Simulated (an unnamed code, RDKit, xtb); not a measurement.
# C5H8B2O: ranking a sample of isomers, part 2 of 2

Which of a sample of isomers of C5H8B2O is the most stable in the gas at 298.15 K, and what are its properties? The sample is small against all isomers, and the most stable one of this formula need not be in it.

xtb, the unnamed code and PySCF; isolated molecules.

## Step 7: Harmonic analysis of the finalists

The lowest few in one piece go on as finalists. In this search the thermal terms come from GFN2-xTB at its own nearest minimum. The first, c575a:

File start.xyz:

```xyz
16
c575a
C     -1.458718     0.657888    -2.116693
C     -0.852387     1.773404    -1.645978
C     -0.141462     1.617683    -0.322561
C     -0.356509     0.161209     0.070335
C      0.104430    -0.424922     1.184694
B     -2.029097    -3.029951    -1.182619
B     -1.211336    -0.477986    -1.086098
O     -1.632012    -1.758731    -1.145976
H     -1.314962    -3.854876    -1.707616
H     -3.094593    -3.328115    -0.690785
H     -2.005155     0.643954    -3.063620
H     -0.853434     2.742578    -2.159354
H     -0.547668     2.320128     0.430094
H      0.931297     1.873057    -0.417441
H     -0.096764    -1.482044     1.390944
H      0.696854     0.110459     1.936892
```

Started as:

```console
$ xtb start.xyz --gfn 2 --ohess tight
```

The log of the run, shortened:

```text
* xtb version 6.7.1
[...]
          :  # basis functions                  40          :
[...]
          :  # electrons                        40          :
[...]
          :  Hamiltonian                  GFN2-xTB          :
[...]
          :  net charge                          0          :
          :  unpaired electrons                  0          :
[...]
   *** convergence criteria satisfied after 13 iterations ***
[...]
   *** GEOMETRY OPTIMIZATION CONVERGED AFTER 8 ITERATIONS ***
[...]
   *** convergence criteria satisfied after 3 iterations ***
[...]
         ::                     SUMMARY                     ::
         :::::::::::::::::::::::::::::::::::::::::::::::::::::
         :: total energy             -21.349605441320 Eh    ::
         :: gradient norm              0.000618603344 Eh/a0 ::
         :: HOMO-LUMO gap              3.588426980282 eV    ::
         ::.................................................::
         :: SCC energy               -21.675319044959 Eh    ::
         :: -> isotropic ES            0.054234918817 Eh    ::
         :: -> anisotropic ES          0.007626710937 Eh    ::
         :: -> anisotropic XC          0.009455961425 Eh    ::
         :: -> dispersion             -0.010475561740 Eh    ::
         :: repulsion energy           0.325713603639 Eh    ::
         :: add. restraining           0.000000000000 Eh    ::
         :: total charge               0.000000000000 e     ::
         :::::::::::::::::::::::::::::::::::::::::::::::::::::
[...]
        20        2.0000           -0.3826370             -10.4121 (HOMO)
        21                         -0.2507646              -6.8237 (LUMO)
[...]
molecular dipole:
                 x           y           z       tot (Debye)
 q only:        0.097       0.191       0.067
   full:        0.178       0.391       0.103       1.123
molecular quadrupole (traceless):
[...]
          | TOTAL ENERGY              -21.349605441320 Eh   |
          | TOTAL ENTHALPY            -21.220042043186 Eh   |
          | TOTAL FREE ENERGY         -21.262280624297 Eh   |
          | GRADIENT NORM               0.000618645605 Eh/α |
[...]
```

## Step 8: Thermal terms of the finalists

As xtb prints them, at 298.15 K, with its own treatment of low modes:

```
label          SMILES     spin  lowest mode (cm⁻¹)  zero-point (kcal/mol)  G − E (kcal/mol)
c575a    BOB1C=CCC1=C  singlet                  75                   75.4              54.8
c979a    BOBC1=CCC=C1  singlet                  50                   74.6              54.0
c487a  BOB/C=C1\C=CC1  singlet                  46                   74.1              53.1
```

## Step 9: Last filter: a higher level

Single points at CCSD(T)/def2-SVP + MP2/def2-TZVPP - MP2/def2-SVP on the refined geometries decide the order.

c575a, CCSD(T)/def2-SVP:

File input.yaml:

```yaml
crystal:
  periodic: [false, false, false]
  atoms:
    - {symbol: C, position_ang: [-1.458718, 0.657888, -2.116693]}
    - {symbol: C, position_ang: [-0.852387, 1.773404, -1.645978]}
    - {symbol: C, position_ang: [-0.141462, 1.617683, -0.322561]}
    - {symbol: C, position_ang: [-0.356509, 0.161209, 0.070335]}
    - {symbol: C, position_ang: [0.104430, -0.424922, 1.184694]}
    - {symbol: B, position_ang: [-2.029097, -3.029951, -1.182619]}
    - {symbol: B, position_ang: [-1.211336, -0.477986, -1.086098]}
    - {symbol: O, position_ang: [-1.632012, -1.758731, -1.145976]}
    - {symbol: H, position_ang: [-1.314962, -3.854876, -1.707616]}
    - {symbol: H, position_ang: [-3.094593, -3.328115, -0.690785]}
    - {symbol: H, position_ang: [-2.005155, 0.643954, -3.063620]}
    - {symbol: H, position_ang: [-0.853434, 2.742578, -2.159354]}
    - {symbol: H, position_ang: [-0.547668, 2.320128, 0.430094]}
    - {symbol: H, position_ang: [0.931297, 1.873057, -0.417441]}
    - {symbol: H, position_ang: [-0.096764, -1.482044, 1.390944]}
    - {symbol: H, position_ang: [0.696854, 0.110459, 1.936892]}
basis:
  gaussian:
    orbitals: def2-SVP
correlation:
  method: ccsd_t
  frozen_orbitals: {O: 1, H: 0, B: 1, C: 1}
```

Started as:

```console
$ dft run input.yaml --threads 4 --pin off --max-ram 7830MiB --events-out events.jsonl --progress --plain --runs-dir runs
```

The log of the run, shortened:

```text
Warning: RAYON_NUM_THREADS=4 ignored (pool sized by the plan → 4); use --threads N
Functional definition: HF
  name "HF"
[...]
1559 factors; integrals over basis functions are off by at most 1.3e-3 eV
[...]
mean field -8654.67650036 eV, -318.0534950379 hartree, gradient 1.3e-6 eV, S^2 0.000000; 0 other end points of the search recorded, 0 dependent functions left out; unrestricted orbitals would lower it
8 core orbitals not correlated: weight in the atoms' cores, before any rotation towards them, 1.000 or more for the frozen orbitals, at most 0.000 for the correlated occupied ones
reference -8654.67650036 eV, -318.0534950379 hartree; 20, 20 occupied and 124, 124 virtual orbitals, 1559 factors
second order -27.05389992 eV of doubles, -0.00000000 eV of singles
cycle   1  -27.91819678 eV  change   -8.6e-1 eV  update   1.3e-1
[...]
cycle  10  -28.90201096 eV  change    1.1e-5 eV  update   1.8e-5
perturbative correction -1.07340322 eV, -0.0394468409 hartree
Total energy: -8684.65191455 eV, -319.1550711912 hartree
```

It took 64 s on 4 threads of Arm Neoverse N1, shared host; peak memory 1.5 GiB.

## Step 10: c575a at MP2/def2-TZVPP

File input.yaml:

```yaml
crystal:
  periodic: [false, false, false]
  atoms:
    - symbol: C
      position_ang: [-1.458718, 0.657888, -2.116693]
    - symbol: C
      position_ang: [-0.852387, 1.773404, -1.645978]
    - symbol: C
      position_ang: [-0.141462, 1.617683, -0.322561]
    - symbol: C
      position_ang: [-0.356509, 0.161209, 0.070335]
    - symbol: C
      position_ang: [0.104430, -0.424922, 1.184694]
    - symbol: B
      position_ang: [-2.029097, -3.029951, -1.182619]
    - symbol: B
      position_ang: [-1.211336, -0.477986, -1.086098]
    - symbol: O
      position_ang: [-1.632012, -1.758731, -1.145976]
    - symbol: H
      position_ang: [-1.314962, -3.854876, -1.707616]
    - symbol: H
      position_ang: [-3.094593, -3.328115, -0.690785]
    - symbol: H
      position_ang: [-2.005155, 0.643954, -3.063620]
    - symbol: H
      position_ang: [-0.853434, 2.742578, -2.159354]
    - symbol: H
      position_ang: [-0.547668, 2.320128, 0.430094]
    - symbol: H
      position_ang: [0.931297, 1.873057, -0.417441]
    - symbol: H
      position_ang: [-0.096764, -1.482044, 1.390944]
    - symbol: H
      position_ang: [0.696854, 0.110459, 1.936892]
basis:
  gaussian: {orbitals: def2-TZVPP}
correlation: {method: mp2, frozen_orbitals: {O: 1, H: 0, B: 1, C: 1}}
```

Started as:

```console
$ dft run input.yaml --threads 4 --pin off --max-ram 7830MiB --events-out events.jsonl --progress --plain --runs-dir runs
```

The log of the run:

```text
Warning: RAYON_NUM_THREADS=4 ignored (pool sized by the plan → 4); use --threads N
[... 2 set-up lines as earlier in the session ...]
  exchange = exact_x
  correlation = 0
2172 factors; integrals over basis functions are off by at most 1.2e-3 eV
mean field evaluation 1: about -8658.0321 eV, gradient 4.8e1 eV
mean field evaluation 2: about -8658.3837 eV, gradient 4.8e1 eV
mean field evaluation 4: about -8664.1671 eV, gradient 6.2e0 eV
mean field evaluation 8: about -8664.2778 eV, gradient 2.4e-1 eV
mean field -8664.27811733 eV, -318.4063479534 hartree, gradient 3.8e-6 eV, S^2 0.000000; 0 other end points of the search recorded, 0 dependent functions left out; unrestricted orbitals would lower it
mean field evaluation 16: about -8664.2303 eV, gradient 1.4e0 eV
8 core orbitals not correlated: weight in the atoms' cores, before any rotation towards them, 1.000 or more for the frozen orbitals, at most 0.000 for the correlated occupied ones
reference -8664.27811733 eV, -318.4063479534 hartree; 20, 20 occupied and 332, 332 virtual orbitals, 2172 factors
second order -33.07749522 eV of doubles, -0.00000000 eV of singles
Total energy: -8697.35561255 eV, -319.6219234819 hartree
```

Run time: 17 s. Hardware: 4 threads of Arm Neoverse N1, shared host; peak memory 1.3 GiB.

## Step 11: c979a at CCSD(T)/def2-SVP

File input.yaml:

```yaml
crystal:
  periodic: [false, false, false]
  atoms:
    - symbol: C
      position_ang: [0.487569, -0.681010, -0.640091]
    - symbol: C
      position_ang: [1.810486, -0.656801, -0.302999]
    - symbol: C
      position_ang: [2.300888, -2.044541, -0.012676]
    - symbol: C
      position_ang: [1.075289, -2.889712, -0.228946]
    - symbol: C
      position_ang: [0.045160, -2.092941, -0.587894]
    - symbol: B
      position_ang: [-2.935308, 0.446113, -1.633742]
    - symbol: B
      position_ang: [-0.333065, 0.581480, -0.998689]
    - symbol: O
      position_ang: [-1.640502, 0.497277, -1.320802]
    - symbol: H
      position_ang: [-3.251623, 0.298845, -2.791905]
    - symbol: H
      position_ang: [-3.755269, 0.542699, -0.749747]
    - symbol: H
      position_ang: [0.173427, 1.680619, -1.000719]
    - symbol: H
      position_ang: [2.436902, 0.235864, -0.247111]
    - symbol: H
      position_ang: [2.702944, -2.131339, 1.016016]
    - symbol: H
      position_ang: [3.139320, -2.331118, -0.677683]
    - symbol: H
      position_ang: [1.051281, -3.973777, -0.107625]
    - symbol: H
      position_ang: [-0.971052, -2.424875, -0.810209]
basis:
  gaussian:
    orbitals: def2-SVP
correlation:
  method: ccsd_t
  frozen_orbitals: {O: 1, H: 0, B: 1, C: 1}
```

Started as:

```console
$ dft run input.yaml --threads 4 --pin off --max-ram 7830MiB --events-out events.jsonl --progress --plain --runs-dir runs
```

The log of the run, shortened:

```text
Warning: RAYON_NUM_THREADS=4 ignored (pool sized by the plan → 4); use --threads N
[... 2 set-up lines as earlier in the session ...]
[...]
1558 factors; integrals over basis functions are off by at most 1.4e-3 eV
[...]
mean field -8654.38759821 eV, -318.0428780795 hartree, gradient 1.3e-6 eV, S^2 0.000000; 0 other end points of the search recorded, 0 dependent functions left out; unrestricted orbitals would lower it
8 core orbitals not correlated: weight in the atoms' cores, before any rotation towards them, 1.000 or more for the frozen orbitals, at most 0.000 for the correlated occupied ones
reference -8654.38759821 eV, -318.0428780795 hartree; 20, 20 occupied and 124, 124 virtual orbitals, 1558 factors
second order -27.18998190 eV of doubles, -0.00000000 eV of singles
cycle   1  -27.96223901 eV  change   -7.7e-1 eV  update   1.3e-1
[...]
cycle  10  -28.95724939 eV  change    2.0e-5 eV  update   2.6e-5
perturbative correction -1.09057540 eV, -0.0400779069 hartree
Total energy: -8684.43542300 eV, -319.1471152735 hartree
```

Run time: 63 s. Hardware: 4 threads of Arm Neoverse N1, shared host; peak memory 1.5 GiB.

For c575a, c979a, c487a the log finds that unrestricted Hartree-Fock orbitals lie lower, a sign to watch the closed-shell reference there.

## Step 12: Putting it together

Energies in kcal/mol from c575a; G adds the thermal terms to the CCSD(T)/def2-SVP + MP2/def2-TZVPP - MP2/def2-SVP energy. The columns left of the relaxed level are at the tight-binding geometries.

```
label          SMILES     spin  GFN2-xTB  HF/STO-3G  r2SCAN-D4/def2-SVP  B3LYP/def2-SVP  HF/def2-SVP  MP2/def2-SVP  CCSD(T)/def2-SVP + MP2/def2-TZVPP - MP2/def2-SVP     G  share at equilibrium     T1
c575a    BOB1C=CCC1=C  singlet       0.0        0.0                 0.0             0.0          0.0           0.0                                               0.0   0.0                99.8 %  0.014
c979a    BOBC1=CCC=C1  singlet     -13.0        5.3                 4.8             4.7          6.7           3.5                                               4.5   3.7                 0.2 %  0.014
c487a  BOB/C=C1\C=CC1  singlet      14.0       37.8                32.0            30.1         33.2          32.2                                              31.8  30.1               < 0.1 %  0.015
```

Lowest found: c575a, `BOB1C=CCC1=C`, a singlet. Bond lengths: C1–C2 1.354 Å, C2–C3 1.510 Å, C3–C4 1.524 Å, C4–C5 1.341 Å, C1–B7 1.554 Å, C4–B7 1.574 Å, B6–O8 1.332 Å, B7–O8 1.349 Å, B6–H9 1.211 Å, B6–H10 1.211 Å, C1–H11 1.093 Å, C2–H12 1.097 Å, C3–H13 1.107 Å, C3–H14 1.107 Å, C5–H15 1.096 Å, C5–H16 1.097 Å. Some angles: C1–C2–C3 115.5°, C2–C1–B7 107.5°, C2–C3–C4 105.0°, C3–C4–C5 125.7°, C3–C4–B7 106.0°, C5–C4–B7 128.3°, C1–B7–C4 106.1°, C1–B7–O8 127.9°, C4–B7–O8 126.0°, B6–O8–B7 178.7°.

```xyz
16

C    -1.4587    0.6579   -2.1167
C    -0.8524    1.7734   -1.6460
C    -0.1415    1.6177   -0.3226
C    -0.3565    0.1612    0.0703
C     0.1044   -0.4249    1.1847
B    -2.0291   -3.0300   -1.1826
B    -1.2113   -0.4780   -1.0861
O    -1.6320   -1.7587   -1.1460
H    -1.3150   -3.8549   -1.7076
H    -3.0946   -3.3281   -0.6908
H    -2.0052    0.6440   -3.0636
H    -0.8534    2.7426   -2.1594
H    -0.5477    2.3201    0.4301
H     0.9313    1.8731   -0.4174
H    -0.0968   -1.4820    1.3909
H     0.6969    0.1105    1.9369
```

## Step 13: What came out

This closing draws on all 2 parts.

| quantity | value |
| --- | --- |
| lowest structure found | BOB1C=CCC1=C, singlet |
| next finalist | BOBC1=CCC=C1, singlet, 3.7 kcal/mol higher in G |
| share at equilibrium, among the finalists | 99.8 % |
| funnel | 30 starts, 27 minima at GFN2-xTB, 9 screening runs, 3 relaxed, 3 ranked |

`BOB1C=CCC1=C` comes out lowest. Among the finalists first place is clear (3.7 kcal/mol); structures outside the list aren't covered. HF/STO-3G, r2SCAN-D4/def2-SVP, B3LYP/def2-SVP, HF/def2-SVP and MP2/def2-SVP already put its bonding pattern lowest among the structures in one piece; GFN2-xTB favours the singlet BOBC1=CCC=C1. Lowest found is not proven lowest: the search is finite, and each finalist counts with one conformer. Only 14 drawn patterns were tried, so whole families of isomers are missing, and the result ranks this sample alone.
